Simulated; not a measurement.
# Ta6S: one candidate structure, part 2 of 3

Aim: relax Ta6S from this start, anti-CaB6 type (Pm-3m, No. 221), and see where it ends.

DFT PBE, scalar-relativistic, plane waves, PAW.

### 3 Rough relaxation on the coarse mesh

File input.yaml:

```yaml
crystal:
  lattice:
    - [4.9697850863, 0.0, 0.0]
    - [0.0, 4.9697850863, 0.0]
    - [0.0, 0.0, 4.9697850863]
  atoms:
    - { symbol: Ta, position: [0.5, 0.5, 0.2] }
    - { symbol: Ta, position: [0.5, 0.5, 0.8] }
    - { symbol: Ta, position: [0.2, 0.5, 0.5] }
    - { symbol: Ta, position: [0.8, 0.5, 0.5] }
    - { symbol: Ta, position: [0.5, 0.2, 0.5] }
    - { symbol: Ta, position: [0.5, 0.8, 0.5] }
    - { symbol: S, position: [0.0, 0.0, 0.0] }
basis:
  ecutwfc: 420
kpoints:
  mp_grid: { grid: [4, 4, 4] }
hamiltonian:
  xc: pbe
scf:
  occupations: { method: gaussian, width: 0.1 }
  lower_state_search: "off"
output:
  forces: true
  stress: true
  eigenvalues: true
relax:
  adjacent_minimum: "off"
  f_tol: 0.04
  max_steps: 70
  cell: { stress_tol: 0.4 }
```

Launch:

```
dft run input.yaml --threads 1 --pin off --max-ram 2560MiB --backend cpu --events-out ev --progress --plain --runs-dir out
```

Standard output:

```text
Warning: RAYON_NUM_THREADS=1 ignored (pool sized by the plan → 1); use --threads N
Engine: dft, x86_64-unknown-linux-gnu
Pseudopotentials: kind: paw
Pseudopotential: Ta, paw, valence charge 13, recommended cutoff 420 eV (normal), Ta.paw
Pseudopotential: S, paw, valence charge 6, recommended cutoff 420 eV (normal), S.paw
Functional definition: PBE
  parameter kappa = 0.804
  parameter beta = 0.06672455060314922
  exchange = pbe_x(kappa = kappa, mu = beta*pi^2/3)
  correlation = pbe_c(beta = beta)
Crystal: 7 atoms, lattice volume = 122.748 Å³
Basis set: ecut = 420 eV, 2373 PW (Γ), exchange–correlation on 72×72×72 points (8 copies of the dense FFT grid, shifted against one another)
Bands: 51, of which v1, the nominal top of the filled ones, is band 42 counted from 1 (41 counted from 0)
Symmetry: 48 space group operations
Space group: Pm-3m (ITA 221), of the structure as read, at distance tolerance 5.0e-5 Å
k-points: 10 of 64
Non-local potential: Ta, projectors of the file, l = 0: 3, l = 1: 2, l = 2: 2, l = 3: 1
Non-local potential: S, projectors of the file, l = 0: 2, l = 1: 2, l = 2: 2
PAW form: soft (Blöchl's): semilocal exchange-correlation on the pseudo side does not see the compensation charge
PAW one-centre angular grid: Ta, 590 points (default); XC on 64 Gauss nodes
PAW one-centre angular grid: S, 110 points (default); XC on 64 Gauss nodes
Initial density: superposition of atomic densities (neutral atoms: chi_scale 0, normalization atom), corrected by the library's trained network
Initial wavefunctions: pseudopotential atomic-orbital guess
Functional: x = pbe(κ = 0.804, μ = 0.2195149727645171), c = pbe(β = 0.06672455060314922)
SCF iter   1: F=—  HF=-60434.684749 eV  |F-HF|=—  |Δ(HF+E_count)|=         —  Δρ=2.80e-2  dr2=5.27e-1  ethr=1.77e-3  ⟨swp⟩=7.1  Hψ=2159  notcnv=0
preconditioner: auto → LDOS  [metal: Δε(μ)=0.080 eV  Ē_g=5.465 eV  σ=0.100 eV  W_gap=0.42  n_scr=32 (ndim 8)  ℏωp=20.1 eV  f_vac=0.010  D(μ)=8.12/eV (n_scr^D=80)  β→1.0]
SCF iter   2: F=—  HF=-60434.606509 eV  |F-HF|=—  |Δ(HF+E_count)|=   7.82e-2  Δρ=8.12e-3  dr2=4.59e-2  ethr=6.28e-4  ⟨swp⟩=3.1  Hψ=942  notcnv=0  defer=27
preconditioner: auto → Kerker (q_TF=auto, 2.561 Å⁻¹)  [metal: Δε(μ)=0.070 eV  Ē_g=5.464 eV  σ=0.100 eV  W_gap=0.34  n_scr=32 (ndim 8)  ℏωp=20.1 eV  f_vac=0.005  D(μ)=7.71/eV (n_scr^D=80)  β→0.5]
SCF iter   3: F=—  HF=-60434.613149 eV  |F-HF|=—  |Δ(HF+E_count)|=   6.64e-3  Δρ=2.97e-3  dr2=6.00e-3  ethr=5.47e-5  ⟨swp⟩=2.1  Hψ=829  notcnv=0  defer=27
SCF iter   4: F=—  HF=-60434.616329 eV  |F-HF|=—  |Δ(HF+E_count)|=   3.18e-3  Δρ=5.57e-4  dr2=3.12e-4  ethr=7.14e-6  ⟨swp⟩=2.5  Hψ=800  notcnv=0  defer=27
SCF iter   5: F=—  HF=-60434.616479 eV  |F-HF|=—  |Δ(HF+E_count)|=   1.49e-4  Δρ=8.90e-5  dr2=1.34e-5  ethr=3.72e-7  ⟨swp⟩=2.2  Hψ=675  notcnv=0  defer=27
SCF iter   6: F=—  HF=-60434.616362 eV  |F-HF|=—  |Δ(HF+E_count)|=   1.16e-4  Δρ=1.54e-5  dr2=4.16e-7  ethr=1.59e-8  ⟨swp⟩=2.0  Hψ=706  notcnv=0  defer=27
SCF iter   7: F=-60434.616362 eV  HF=-60434.616362 eV  |F-HF|=6.48e-9  |Δ(HF+E_count)|=   1.16e-7  Δρ=4.62e-6  dr2=5.68e-8  ethr=1.19e-10  ⟨swp⟩=10.4  Hψ=2232  notcnv=0
SCF 1 converged in 7 iterations: F = -60434.616362 eV  dr2 = 5.68e-8
relax step   1: F+E_penalty+E_count = -60434.61636232 eV  Δ(F+E_penalty+E_count) = +0.000e0 eV  max|allowed force component| = 2.199e1 eV/Å  Δτ_max = 0.0000 Å  P = +180.437 GPa  Ω = 122.748 Å³  (7 SCF iters, dr2 threshold 1.00e-7 eV, accepted)
Crystal: 7 atoms, lattice volume = 141.582 Å³
Basis set: ecut = 420 eV, 2777 PW (Γ), exchange–correlation on 72×72×72 points (8 copies of the dense FFT grid, shifted against one another)
Initial density: handed on by an earlier stage of this run
Initial wavefunctions: those handed on with the density
SCF iter   1: F=—  HF=-60457.803830 eV  |F-HF|=—  |Δ(HF+E_count)|=         —  Δρ=5.85e-2  dr2=2.09e1  ethr=3.10e-3  ⟨swp⟩=9.1  Hψ=2177  notcnv=0
preconditioner: auto → LDOS  [insulator: Δε(μ)=0.167 eV  Ē_g=5.028 eV  σ=0.100 eV  W_gap=0.62  n_scr=32 (ndim 8)  ℏωp=18.7 eV  f_vac=0.022  D(μ)=5.10/eV (n_scr^D=32)  ε∞_Penn≈14.9  β→1.0]
SCF iter   2: F=—  HF=-60456.378157 eV  |F-HF|=—  |Δ(HF+E_count)|=    1.43e0  Δρ=5.07e-2  dr2=9.99e0  ethr=3.10e-3  ⟨swp⟩=4.4  Hψ=1408  notcnv=0  defer=19
SCF iter   3: F=—  HF=-60453.998087 eV  |F-HF|=—  |Δ(HF+E_count)|=    2.38e0  Δρ=6.65e-3  dr2=1.61e-1  ethr=3.10e-3  ⟨swp⟩=3.1  Hψ=1175  notcnv=0  defer=14
SCF iter   4: F=—  HF=-60453.987435 eV  |F-HF|=—  |Δ(HF+E_count)|=   1.07e-2  Δρ=3.05e-3  dr2=1.73e-2  ethr=1.92e-4  ⟨swp⟩=1.8  Hψ=699  notcnv=0  defer=14
SCF iter   5: F=—  HF=-60453.988484 eV  |F-HF|=—  |Δ(HF+E_count)|=   1.05e-3  Δρ=9.95e-4  dr2=1.78e-3  ethr=2.06e-5  ⟨swp⟩=2.0  Hψ=652  notcnv=0  defer=14
SCF iter   6: F=—  HF=-60453.988752 eV  |F-HF|=—  |Δ(HF+E_count)|=   2.68e-4  Δρ=2.97e-4  dr2=1.04e-4  ethr=2.12e-6  ⟨swp⟩=2.0  Hψ=605  notcnv=0  defer=14
SCF iter   7: F=—  HF=-60453.988537 eV  |F-HF|=—  |Δ(HF+E_count)|=   2.15e-4  Δρ=6.45e-5  dr2=4.72e-6  ethr=1.24e-7  ⟨swp⟩=2.0  Hψ=689  notcnv=0  defer=14
SCF iter   8: F=-60453.988538 eV  HF=-60453.988538 eV  |F-HF|=1.34e-9  |Δ(HF+E_count)|=   1.42e-6  Δρ=1.49e-5  dr2=1.95e-7  ethr=8.33e-10  ⟨swp⟩=12.1  Hψ=2430  notcnv=0
SCF 2 converged in 8 iterations: F = -60453.988538 eV  dr2 = 1.95e-7
relax step   2: F+E_penalty+E_count = -60453.98853799 eV  Δ(F+E_penalty+E_count) = -1.937e1 eV  max|allowed force component| = 5.936e0 eV/Å  Δτ_max = 0.0889 Å  P = +99.968 GPa  Ω = 141.582 Å³  energy of the carried Pulay correction = -1.433e-2 eV  (8 SCF iters, dr2 threshold 7.00e-7 eV, accepted)
Crystal: 7 atoms, lattice volume = 162.258 Å³
Basis set: ecut = 420 eV, 3191 PW (Γ), exchange–correlation on 72×72×72 points (8 copies of the dense FFT grid, shifted against one another)
SCF iter   1: F=—  HF=-60465.424420 eV  |F-HF|=—  |Δ(HF+E_count)|=         —  Δρ=3.16e-2  dr2=6.55e0  ethr=3.10e-3  ⟨swp⟩=9.9  Hψ=2136  notcnv=0
preconditioner: auto → LDOS  [metal: Δε(μ)=0.049 eV  Ē_g=4.349 eV  σ=0.100 eV  W_gap=0.27  n_scr=32 (ndim 8)  ℏωp=17.5 eV  f_vac=0.040  D(μ)=6.24/eV (n_scr^D=56)  β→1.0]
SCF iter   2: F=—  HF=-60464.317864 eV  |F-HF|=—  |Δ(HF+E_count)|=    1.11e0  Δρ=1.47e-2  dr2=7.33e-1  ethr=3.10e-3  ⟨swp⟩=3.0  Hψ=898  notcnv=0  defer=11
SCF iter   3: F=—  HF=-60464.282412 eV  |F-HF|=—  |Δ(HF+E_count)|=   3.55e-2  Δρ=4.15e-3  dr2=1.14e-1  ethr=8.73e-4  ⟨swp⟩=2.5  Hψ=859  notcnv=0  defer=11
SCF iter   4: F=—  HF=-60464.271974 eV  |F-HF|=—  |Δ(HF+E_count)|=   1.04e-2  Δρ=1.17e-3  dr2=3.64e-3  ethr=1.36e-4  ⟨swp⟩=1.7  Hψ=523  notcnv=0  defer=11
SCF iter   5: F=—  HF=-60464.271301 eV  |F-HF|=—  |Δ(HF+E_count)|=   6.73e-4  Δρ=5.57e-4  dr2=1.47e-3  ethr=4.33e-6  ⟨swp⟩=2.0  Hψ=694  notcnv=0  defer=11
SCF iter   6: F=—  HF=-60464.271199 eV  |F-HF|=—  |Δ(HF+E_count)|=   1.02e-4  Δρ=9.49e-5  dr2=3.94e-5  ethr=1.75e-6  ⟨swp⟩=2.0  Hψ=596  notcnv=0  defer=11
SCF iter   7: F=—  HF=-60464.270475 eV  |F-HF|=—  |Δ(HF+E_count)|=   7.25e-4  Δρ=3.16e-5  dr2=3.48e-6  ethr=4.69e-8  ⟨swp⟩=2.0  Hψ=774  notcnv=0  defer=11
SCF iter   8: F=-60464.270474 eV  HF=-60464.270474 eV  |F-HF|=1.99e-7  |Δ(HF+E_count)|=   5.49e-7  Δρ=1.05e-5  dr2=3.31e-7  ethr=8.33e-10  ⟨swp⟩=11.5  Hψ=2232  notcnv=0
SCF 3 converged in 8 iterations: F = -60464.270474 eV  dr2 = 3.31e-7
relax step   3: F+E_penalty+E_count = -60464.27047383 eV  Δ(F+E_penalty+E_count) = -1.028e1 eV  max|allowed force component| = 3.952e-1 eV/Å  Δτ_max = 0.0259 Å  P = +56.863 GPa  Ω = 162.258 Å³  energy of the carried Pulay correction = -2.790e-2 eV  (8 SCF iters, dr2 threshold 7.00e-7 eV, accepted)
[... from here on, the SCF cycles and remarks between the steps are left out ...]
relax step   4: F+E_penalty+E_count = -60470.18931082 eV  Δ(F+E_penalty+E_count) = -5.919e0 eV  max|allowed force component| = 7.861e-1 eV/Å  Δτ_max = 0.0072 Å  P = +29.553 GPa  Ω = 184.840 Å³  energy of the carried Pulay correction = -4.067e-2 eV  (8 SCF iters, dr2 threshold 7.00e-7 eV, accepted)
relax step   5: F+E_penalty+E_count = -60473.48488659 eV  Δ(F+E_penalty+E_count) = -3.296e0 eV  max|allowed force component| = 8.634e-1 eV/Å  Δτ_max = 0.0154 Å  P = +12.963 GPa  Ω = 210.100 Å³  energy of the carried Pulay correction = -5.298e-2 eV  (8 SCF iters, dr2 threshold 7.00e-7 eV, accepted)
relax step   6: F+E_penalty+E_count = -60474.94985482 eV  Δ(F+E_penalty+E_count) = -1.465e0 eV  max|allowed force component| = 5.312e-1 eV/Å  Δτ_max = 0.0292 Å  P = +3.564 GPa  Ω = 237.562 Å³  energy of the carried Pulay correction = -6.449e-2 eV  (11 SCF iters, dr2 threshold 7.00e-7 eV, accepted)
relax step   7: F+E_penalty+E_count = -60475.20784057 eV  Δ(F+E_penalty+E_count) = -2.580e-1 eV  max|allowed force component| = 1.712e-1 eV/Å  Δτ_max = 0.0372 Å  P = -0.242 GPa  Ω = 259.117 Å³  energy of the carried Pulay correction = -7.243e-2 eV  (11 SCF iters, dr2 threshold 7.00e-7 eV, accepted)
relax step   8: F+E_penalty+E_count = -60475.21385130 eV  Δ(F+E_penalty+E_count) = -6.011e-3 eV  max|allowed force component| = 4.601e-2 eV/Å  Δτ_max = 0.0073 Å  P = +0.072 GPa  Ω = 256.259 Å³  energy of the carried Pulay correction = -7.143e-2 eV  (9 SCF iters, dr2 threshold 7.00e-7 eV, accepted)
relax step   9: F+E_penalty+E_count = -60475.21404573 eV  Δ(F+E_penalty+E_count) = -1.944e-4 eV  max|allowed force component| = 6.603e-4 eV/Å  Δτ_max = 0.0016 Å  P = -0.001 GPa  Ω = 256.890 Å³  energy of the carried Pulay correction = -7.165e-2 eV  (8 SCF iters, dr2 threshold 1.32e-7 eV, accepted)
relax step  10: F+E_penalty+E_count = -60475.77761296 eV  Δ(F+E_penalty+E_count) = -5.636e-1 eV  max|allowed force component| = 4.328e-2 eV/Å  Δτ_max = 0.0000 Å  P = +2.906 GPa  Ω = 256.890 Å³  stress off target by 2.91e0 GPa  SCF on the basis re-selected at this cell (its energy is not comparable with the rows above)  (9 SCF iters)
relax step  11: F+E_penalty+E_count = -60475.96904626 eV  Δ(F+E_penalty+E_count) = -1.914e-1 eV  max|allowed force component| = 2.812e-1 eV/Å  Δτ_max = 0.0132 Å  P = +0.621 GPa  Ω = 273.370 Å³  energy of the carried Pulay correction = -2.885e-3 eV  (10 SCF iters, dr2 threshold 7.00e-7 eV, accepted)
relax step  12: F+E_penalty+E_count = -60475.98551637 eV  Δ(F+E_penalty+E_count) = -1.647e-2 eV  max|allowed force component| = 3.553e-1 eV/Å  Δτ_max = 0.0301 Å  P = +0.066 GPa  Ω = 288.675 Å³  energy of the carried Pulay correction = -6.461e-3 eV  (9 SCF iters, dr2 threshold 7.00e-7 eV, accepted)
relax step  13: F+E_penalty+E_count = -60476.00430907 eV  Δ(F+E_penalty+E_count) = -1.879e-2 eV  max|allowed force component| = 9.068e-3 eV/Å  Δτ_max = 0.0125 Å  P = -0.018 GPa  Ω = 283.958 Å³  energy of the carried Pulay correction = -5.257e-3 eV  (8 SCF iters, dr2 threshold 7.00e-7 eV, accepted)
iter 1 solved again at ethr=2.28e-5 eV; its pass at ethr=3.10e-3 eV (dr2=1.92e-2 eV) is discarded
SCF iter   1: F=—  HF=-60475.997416 eV  |F-HF|=—  |Δ(HF+E_count)|=         —  Δρ=3.53e-4  dr2=3.43e-5  ethr=2.28e-5  ⟨swp⟩=2.8  Hψ=2867  notcnv=0
eigensolver tolerance schedule: the retry pair's looser diagonalisation over-reported the residual by 557.59 of it (diagonalisation noise at an unbounded share of the residual, at the tolerance the schedule requests for it); recorded, not acted on — ethr = c·dr2/N_el stays at c = 1.0e-1
preconditioner: auto → LDOS  [metal: Δε(μ)=0.025 eV  Ē_g=2.752 eV  σ=0.100 eV  W_gap=0.14  n_scr=56 (ndim 8)  ℏωp=13.2 eV  f_vac=0.126  D(μ)=28.18/eV (n_scr^D=364)  β→1.0]
SCF iter   2: F=—  HF=-60476.009855 eV  |F-HF|=—  |Δ(HF+E_count)|=   1.24e-2  Δρ=5.02e-5  dr2=1.79e-5  ethr=4.08e-8  ⟨swp⟩=3.9  Hψ=1153  notcnv=0
SCF iter   3: F=—  HF=-60476.009846 eV  |F-HF|=—  |Δ(HF+E_count)|=   9.71e-6  Δρ=2.06e-5  dr2=2.29e-6  ethr=2.13e-8  ⟨swp⟩=2.0  Hψ=597  notcnv=0
SCF iter   4: F=—  HF=-60476.009740 eV  |F-HF|=—  |Δ(HF+E_count)|=   1.06e-4  Δρ=1.23e-5  dr2=6.45e-7  ethr=2.73e-9  ⟨swp⟩=2.0  Hψ=671  notcnv=0
SCF iter   5: F=—  HF=-60476.009740 eV  |F-HF|=—  |Δ(HF+E_count)|=   1.45e-7  Δρ=3.67e-6  dr2=3.86e-8  ethr=7.68e-10  ⟨swp⟩=2.0  Hψ=692  notcnv=0
SCF iter   6: F=-60476.009740 eV  HF=-60476.009740 eV  |F-HF|=1.36e-9  |Δ(HF+E_count)|=   1.28e-8  Δρ=1.41e-6  dr2=4.23e-9  ethr=5.33e-12  ⟨swp⟩=5.0  Hψ=2290  notcnv=0
SCF 14 converged in 6 iterations: F = -60476.009740 eV  dr2 = 4.23e-9
relax step  14: F+E_penalty+E_count = -60476.00974007 eV  Δ(F+E_penalty+E_count) = -5.431e-3 eV  max|allowed force component| = 8.032e-3 eV/Å  Δτ_max = 0.0000 Å  P = -0.019 GPa  Ω = 283.958 Å³  stress off target by 1.90e-2 GPa  SCF on the basis re-selected at this cell (its energy is not comparable with the rows above)  (6 SCF iters)
basis re-selected at this cell: Δ(F+E_penalty+E_count) = -5.431e-3 eV, ΔP = -0.001 GPa vs the last step (what re-selecting the basis moved, of the pressure what is left beyond the Pulay correction that the steps carried, after the strain that the cell walked since its last selection, with what the two solves' SCF thresholds leave and, on support functions, any second-order correction that the steps lacked; it is no measure of the basis error at this ecutwfc). This SCF's stress stands 1.90e-2 GPa from its target on what of the cell is left free (relax.cell.stress_tol is 4.00e-1 GPa) and its largest allowed force component is 8.03e-3 eV/Å (relax.f_tol is 4.00e-2 eV/Å): within both
SCF converged after 6 iterations
Free energy (F): -60476.009740 eV
Harris-Foulkes:  -60476.009740 eV  (|F-HF|=1.36e-9)
Internal energy: -60475.868812 eV  (E = F + TS)
E sigma→0 (E₀):  -60475.939276 eV
Entropy (-TS):   -0.140928 eV (-20.133 meV/atom)
Fermi energy:    5.168820 eV
--- Per-component energies (eV) ---
  E_band       = -1687.924370
  E_kinetic    = 2280.688667
  E_local      = -10420.217486  (includes V_loc(G=0)·N_el)
  E_nonlocal   = 128.319033
  E_hartree    = 4143.366986
  E_xc         = -1387.695175
  E_vxc        = -1284.540344  (∫ρ·V_xc dr)
  E_paw        = -50978.894328  (= ΣΔE_a)
  E_vpaw       = -678.912260  (= ΣTr[D̂ρ^β])
  E_aug_tail   = 0.000968  (compensation charges beyond the density's cutoff)
  E_ewald      = -4241.437476
  E_smearing   = -0.140928  (= −TS)
  E_closure    = -0.000000  (closes the sum)
  Σ components = -60476.009740   (vs F -60476.009740, Δ=0.00e0)
--- Forces (eV/Å), atoms counted from 1 ---
  atom   1  Ta     0.00000000    -0.00000000    -0.00803240
  atom   2  Ta    -0.00000000     0.00000000     0.00803240
  atom   3  Ta    -0.00803240     0.00000000    -0.00000000
  atom   4  Ta     0.00803240    -0.00000000     0.00000000
  atom   5  Ta    -0.00000000    -0.00803240    -0.00000000
  atom   6  Ta     0.00000000     0.00803240     0.00000000
  atom   7  S      0.00000000     0.00000000     0.00000000
  max |Σ_I F_I| component: 3.35e-17 eV/Å
--- Stress (GPa, compression-positive) ---
       -0.018981      -0.000000      -0.000000
       -0.000000      -0.018981      -0.000000
       -0.000000      -0.000000      -0.018981
  P = ⅓ Tr σ = -0.0190 GPa (-0.190 kbar)
--- Band table (eV; the first three rows and the last of 10) ---
  k-point 0: bands = ["-62.6077", "-62.4649", "-62.4649", "-62.4649", "-62.4522", "-62.4522", "-30.0213", "-29.4377", "-29.4377", "-29.4377", "-29.4180", "-29.4180", "-29.4180", "-29.0358", "-29.0358", "-29.0358", "-28.9278", "-28.9278", "-28.6829", "-28.6829", "-28.6829", "-28.4855", "-28.4855", "-28.4855", "-5.2748", "-0.8464", "2.0112", "2.7911", "2.7911", "2.7911", "3.2897", "3.2897", "3.7270", "3.8466", "3.8466", "3.8466", "4.3866", "4.3866", "4.3866", "4.9680", "4.9680", "5.1297", "5.1297", "5.1297", "5.5072", "5.5072", "5.5072", "6.3230", "6.3230", "6.3230", "6.8189"]
  k-point 1: bands = ["-62.6028", "-62.4889", "-62.4649", "-62.4649", "-62.4522", "-62.4332", "-29.9732", "-29.5336", "-29.4427", "-29.4427", "-29.4185", "-29.4185", "-29.4180", "-29.0358", "-29.0205", "-29.0205", "-28.9278", "-28.8709", "-28.6979", "-28.6979", "-28.6829", "-28.4951", "-28.4805", "-28.4805", "-5.2735", "-0.6330", "2.1053", "2.1374", "2.8771", "2.8771", "3.3986", "3.6030", "3.6180", "3.6180", "3.6292", "3.9202", "4.4100", "4.4450", "4.4450", "4.9653", "5.0811", "5.0957", "5.0977", "5.2043", "5.2043", "5.5865", "5.5865", "6.0213", "6.1060", "6.1060", "7.0245"]
  k-point 2: bands = ["-62.5969", "-62.5038", "-62.4649", "-62.4649", "-62.4522", "-62.4240", "-29.9013", "-29.6440", "-29.4476", "-29.4476", "-29.4187", "-29.4187", "-29.4180", "-29.0358", "-29.0044", "-29.0044", "-28.9278", "-28.8217", "-28.7135", "-28.7135", "-28.6829", "-28.5064", "-28.4759", "-28.4759", "-5.2723", "-0.3497", "1.6053", "2.2110", "3.0299", "3.0299", "3.3543", "3.3543", "3.5289", "3.5671", "3.8354", "3.9589", "4.2290", "4.5171", "4.5171", "4.8264", "4.9577", "5.0578", "5.1649", "5.1649", "5.1921", "5.7391", "5.7579", "5.7579", "5.9631", "5.9631", "7.3286"]
  k-point 9: bands = ["-62.5696", "-62.5038", "-62.5038", "-62.5038", "-62.4129", "-62.4129", "-29.6210", "-29.6210", "-29.6210", "-29.5245", "-29.4747", "-29.4747", "-29.4747", "-28.9750", "-28.9750", "-28.9750", "-28.7854", "-28.7854", "-28.7854", "-28.7466", "-28.7466", "-28.7466", "-28.3640", "-28.3640", "-5.2697", "1.3128", "1.8175", "1.8175", "1.8175", "2.8819", "2.9403", "2.9403", "2.9403", "3.2854", "4.3739", "4.3739", "4.3739", "4.3983", "4.3983", "4.9355", "4.9355", "4.9355", "5.2697", "5.2697", "5.2697", "6.0454", "6.0454", "6.0454", "6.5152", "6.5152", "6.5152"]
--- Relaxed structure (12 steps of the walk, 12 accepted, 2 SCFs on fresh bases) ---
  F+E_penalty+E_count = -60476.00974007 eV   max|allowed force component| = 8.032e-3 eV/Å   (the final SCF, on the basis selected at the relaxed cell)
  cell:  # Å, volume = 283.9580 Å³
    - [6.572814214034587, 3.0012408300034416e-33, 2.022226441606598e-33]
    - [-3.097537327222805e-33, 6.572814214034586, -3.209883240645393e-34]
    - [4.33334237487128e-33, -8.345696425678021e-34, 6.572814214034586]
  atoms:
    - { symbol: Ta, position: [0.5, 0.5, 0.2102722567072828] }
    - { symbol: Ta, position: [0.5, 0.5, 0.7897277432927174] }
    - { symbol: Ta, position: [0.21027225670728283, 0.5, 0.5] }
    - { symbol: Ta, position: [0.7897277432927174, 0.5, 0.5] }
    - { symbol: Ta, position: [0.5, 0.2102722567072828, 0.5] }
    - { symbol: Ta, position: [0.5, 0.7897277432927174, 0.5] }
    - { symbol: S, position: [-1.1967566490152196e-18, -1.9945944150253638e-19, -4.861823886624324e-19] }
```

It took 3.2 min on 1 thread of an x86-64 CPU, shared host; peak memory 0.53 GiB.

Relaxation path:

| step | energy from step 1 (eV/cell) | largest force component (eV/Å) | pressure (GPa) | volume (Å³) |
| --- | --- | --- | --- | --- |
| 1 | 0.0000 | 21.9923 | 180.44 | 122.75 |
| 2 | -19.3722 | 5.9359 | 99.97 | 141.58 |
| 3 | -29.6541 | 0.3952 | 56.86 | 162.26 |
| 4 | -35.5729 | 0.7861 | 29.55 | 184.84 |
| 5 | -38.8685 | 0.8634 | 12.96 | 210.10 |
| 6 | -40.3335 | 0.5312 | 3.56 | 237.56 |
| 7 | -40.5915 | 0.1712 | -0.24 | 259.12 |
| 8 | -40.5975 | 0.0460 | 0.07 | 256.26 |
| 9 | -40.5977 | 0.0007 | 0.00 | 256.89 |
| 10 | -41.1613 | 0.0433 | 2.91 | 256.89 |
| 11 | -41.3527 | 0.2812 | 0.62 | 273.37 |
| 12 | -41.3692 | 0.3553 | 0.07 | 288.67 |
| 13 | -41.3879 | 0.0091 | -0.02 | 283.96 |
| 14 | -41.3934 | 0.0080 | -0.02 | 283.96 |

Step 1 is the start. Steps 10, 14 each repeat the geometry before them on a plane-wave basis chosen anew, so the energy can jump there without any move.

|  | before | after | change |
| --- | --- | --- | --- |
| a (Å) | 4.970 | 6.573 | +32.3 % |
| b (Å) | 4.970 | 6.573 | +32.3 % |
| c (Å) | 4.970 | 6.573 | +32.3 % |
| volume (Å³/atom) | 17.54 | 40.57 | +131.3 % |
| shortest distance (Å) | 1.988 | 2.693 | +35.5 % |
| space group (0.01 Å) | Pm-3m | Pm-3m | same |

The run keeps the 48 symmetry operations of the start, so it could not have lowered the symmetry.

[end of part 2 of 3]
